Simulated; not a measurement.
# Te3As: one candidate structure, part 2 of 2

Where does Te3As go from the start given, Cu3Au (L1_2) type (Pm-3m, No. 221)?

DFT r2SCAN, scalar-relativistic, plane waves, PAW.

### Step 4. Full relaxation

input.yaml reads:

```yaml
crystal:
  lattice:
    - [4.696912976, 0.0, 0.0]
    - [0.0, 4.696912976, 0.0]
    - [0.0, 0.0, 4.696912976]
  atoms:
    - { symbol: Te, position: [0.0, 0.5, 0.5] }
    - { symbol: Te, position: [0.5, 0.0, 0.5] }
    - { symbol: Te, position: [0.5, 0.5, 0.0] }
    - { symbol: As, position: [0.0, 0.0, 0.0] }
basis:
  ecutwfc: 500
kpoints:
  mp_grid: { grid: [10, 10, 10] }
hamiltonian:
  xc: r2scan
scf:
  occupations: { method: gaussian, width: 0.1 }
output:
  forces: true
  stress: true
  eigenvalues: true
relax:
  adjacent_minimum: "off"
  f_tol: 0.01
  max_steps: 80
  cell: { stress_tol: 0.05 }
```

On the command line:

```sh
> dft run input.yaml --threads 1 --pin off --max-ram 2560MiB --backend cpu --events-out ev --progress --plain --runs-dir out
```

The log of the run (excerpt; [...] marks lines left out):

```text
Warning: RAYON_NUM_THREADS=1 ignored (pool sized by the plan → 1); use --threads N
[...]
Pseudopotentials: kind: paw
Pseudopotential: Te, paw, valence charge 16, recommended cutoff 500 eV (meta_gga), Te.paw
Pseudopotential: As, paw, valence charge 15, recommended cutoff 500 eV (meta_gga), As.paw
Functional definition: r2SCAN
[...]
Crystal: 4 atoms, lattice volume = 103.619 Å³
Basis set: ecut = 500 eV, 2601 PW (Γ), exchange–correlation on 144×144×144 points (64 copies of the dense FFT grid, shifted against one another)
Bands: 38, of which v1, the nominal top of the filled ones, is band 32 counted from 1 (31 counted from 0)
Symmetry: 48 space group operations
Space group: Pm-3m (ITA 221), of the structure as read, at distance tolerance 4.7e-5 Å
k-points: 56 of 1000
[...]
--- Stress (GPa, compression-positive) ---
       -0.000884      -0.000000      -0.000000
       -0.000000      -0.000884       0.000000
       -0.000000       0.000000      -0.000884
  P = ⅓ Tr σ = -0.0009 GPa (-0.009 kbar)
--- Band table (eV; the first three rows and the last of 56) ---
[...]
--- Relaxed structure (3 steps of the walk, 3 accepted, 1 SCFs on fresh bases) ---
  F+E_penalty+E_count = -25846.29174750 eV   max|allowed force component| = 2.252e-30 eV/Å   (the final SCF, on the basis selected at the relaxed cell)
  cell:  # Å, volume = 104.1483 Å³
    - [4.70490370765911, -3.851859888774472e-34, -2.5679065925163143e-34]
    - [-3.209883240645393e-34, 4.70490370765911, -3.209883240645393e-35]
    - [-1.925929944387236e-34, -3.209883240645393e-35, 4.70490370765911]
  atoms:
    - { symbol: Te, position: [-3.5451517615812626e-35, 0.5, 0.5] }
    - { symbol: Te, position: [0.5, -1.2813801547952295e-36, 0.5] }
    - { symbol: Te, position: [0.5, 0.5, -3.844140464372872e-36] }
    - { symbol: As, position: [3.9722784798385056e-35, -1.2813801547734757e-36, 1.2813801548018339e-36] }
```

It took 48 s on 1 thread of Intel Xeon 6975P-C (Granite Rapids), shared host; peak memory 0.74 GiB.

Step by step:

```csv
step,energy from step 1 (eV/cell),largest force component (eV/Å),pressure (GPa),volume (Å³)
1,0.0000,0.0000,0.30,103.62
2,-0.0003,0.0000,-0.15,104.42
3,-0.0004,0.0000,0.00,104.15
4,-0.0005,0.0000,0.00,104.15
```

Step 1 is the start. Step 4 repeats the geometry before it on a plane-wave basis chosen anew for that cell, so its energy need not be comparable with the rows above.

|  | before | after | change |
| --- | --- | --- | --- |
| a (Å) | 4.697 | 4.705 | +0.2 % |
| b (Å) | 4.697 | 4.705 | +0.2 % |
| c (Å) | 4.697 | 4.705 | +0.2 % |
| volume (Å³/atom) | 25.90 | 26.04 | +0.5 % |
| shortest distance (Å) | 3.321 | 3.327 | +0.2 % |
| space group (0.01 Å) | Pm-3m | Pm-3m | same |

Forces and stress were held to the start's 48 operations: a distortion of lower symmetry was not tested.

### Step 5. Changing settings: accuracy medium, ecutwfc left out

input.yaml reads:

```yaml
crystal:
  lattice:
    - [4.7049037077, 0.0, 0.0]
    - [0.0, 4.7049037077, 0.0]
    - [0.0, 0.0, 4.7049037077]
  atoms:
    - { symbol: Te, position: [0.0, 0.5, 0.5] }
    - { symbol: Te, position: [0.5, 0.0, 0.5] }
    - { symbol: Te, position: [0.5, 0.5, 0.0] }
    - { symbol: As, position: [0.0, 0.0, 0.0] }
kpoints:
  mp_grid: { grid: [10, 10, 10] }
hamiltonian:
  xc: r2scan
scf:
  occupations: { method: gaussian, width: 0.1 }
output:
  forces: true
  eigenvalues: true
  stress: true
accuracy: medium
```

On the command line:

```sh
> dft run input.yaml --threads 1 --pin off --max-ram 2560MiB --backend cpu --events-out ev --progress --plain --runs-dir out
```

The log of the run (excerpt; [...] marks lines left out):

```text
Warning: RAYON_NUM_THREADS=1 ignored (pool sized by the plan → 1); use --threads N
[...]
[... 4 set-up lines as earlier in the session ...]
[...]
Crystal: 4 atoms, lattice volume = 104.148 Å³
Basis set: ecut = 500 eV, 2601 PW (Γ), exchange–correlation on 144×144×144 points (64 copies of the dense FFT grid, shifted against one another)
Bands: 38, of which v1, the nominal top of the filled ones, is band 32 counted from 1 (31 counted from 0)
[... 2 set-up lines as earlier in the session ...]
k-points: 56 of 1000
[...]
SCF iter   1: F=—  HF=-25846.258968 eV  |F-HF|=—  |Δ(HF+E_count)|=         —  Δρ=2.60e-3  dr2=7.27e-3  dr2_τ=9.77e-4  ethr=1.77e-3  ⟨swp⟩=7.8  Hψ=8975  notcnv=0  defer=2
[...]
SCF iter   7: F=-25846.291747 eV  HF=-25846.291747 eV  |F-HF|=1.33e-8  |Δ(HF+E_count)|=   1.30e-7  Δρ=4.29e-6  dr2=2.45e-8  dr2_τ=3.09e-10  ethr=1.59e-10  ⟨swp⟩=10.4  Hψ=9731  notcnv=0
[...]
SCF converged after 7 iterations
Free energy (F): -25846.291747 eV
[...]
E sigma→0 (E₀):  -25846.281789 eV
Entropy (-TS):   -0.019917 eV (-4.979 meV/atom)
Fermi energy:    11.381713 eV
[...]
--- Forces (eV/Å), atoms counted from 1 ---
  atom   1  Te     0.00000000     0.00000000     0.00000000
  atom   2  Te     0.00000000    -0.00000000     0.00000000
  atom   3  Te     0.00000000    -0.00000000    -0.00000000
  atom   4  As     0.00000000     0.00000000     0.00000000
[...]
--- Stress (GPa, compression-positive) ---
       -0.001058       0.000000       0.000000
        0.000000      -0.001058       0.000000
        0.000000       0.000000      -0.001058
  P = ⅓ Tr σ = -0.0011 GPa (-0.011 kbar)
--- Band table (eV; the first three rows and the last of 56) ---
[...]
```

Wall time 13 s (1 thread of Intel Xeon 6975P-C (Granite Rapids), shared host); peak memory 0.72 GiB.

```tsv
run	ending	energy change	pressure (GPa)	gap (eV)	force (eV/Å)	cycles	time
step 4	converged	0	0.0	0.00	0.00	-	48 s
variant	converged	0.0 meV/atom	0.0	0.00	0.00	7	13 s
```

The changed keys (accuracy and ecutwfc) make no visible difference here (energy 0.0 meV/atom).

### Step 6. Results

What follows sums up all 2 parts. Changes of volume or cell count from the first structure of part 1.

Formation energies count from the elements, computed with the same settings in runs not shown here.

```
                          quantity                                                                      value
                              cell  a = 4.705 Å, b = 4.705 Å, c = 4.705 Å, α = 90.00°, β = 90.00°, γ = 90.00°
                       space group                                                            Pm-3m (No. 221)
                            volume                                                              26.04 Å³/atom
                   gap on the mesh                                                               none (metal)
formation energy from the elements                                                             +0.693 eV/atom
```

In words: The space group stayed Pm-3m, and from the first guess the volume went from 29.19 to 26.04 Å³/atom. The formation energy of +0.69 eV/atom is positive, so the elements lie lower than this structure; another structure of the compound can lie lower. The runs treat Te without spin-orbit coupling.
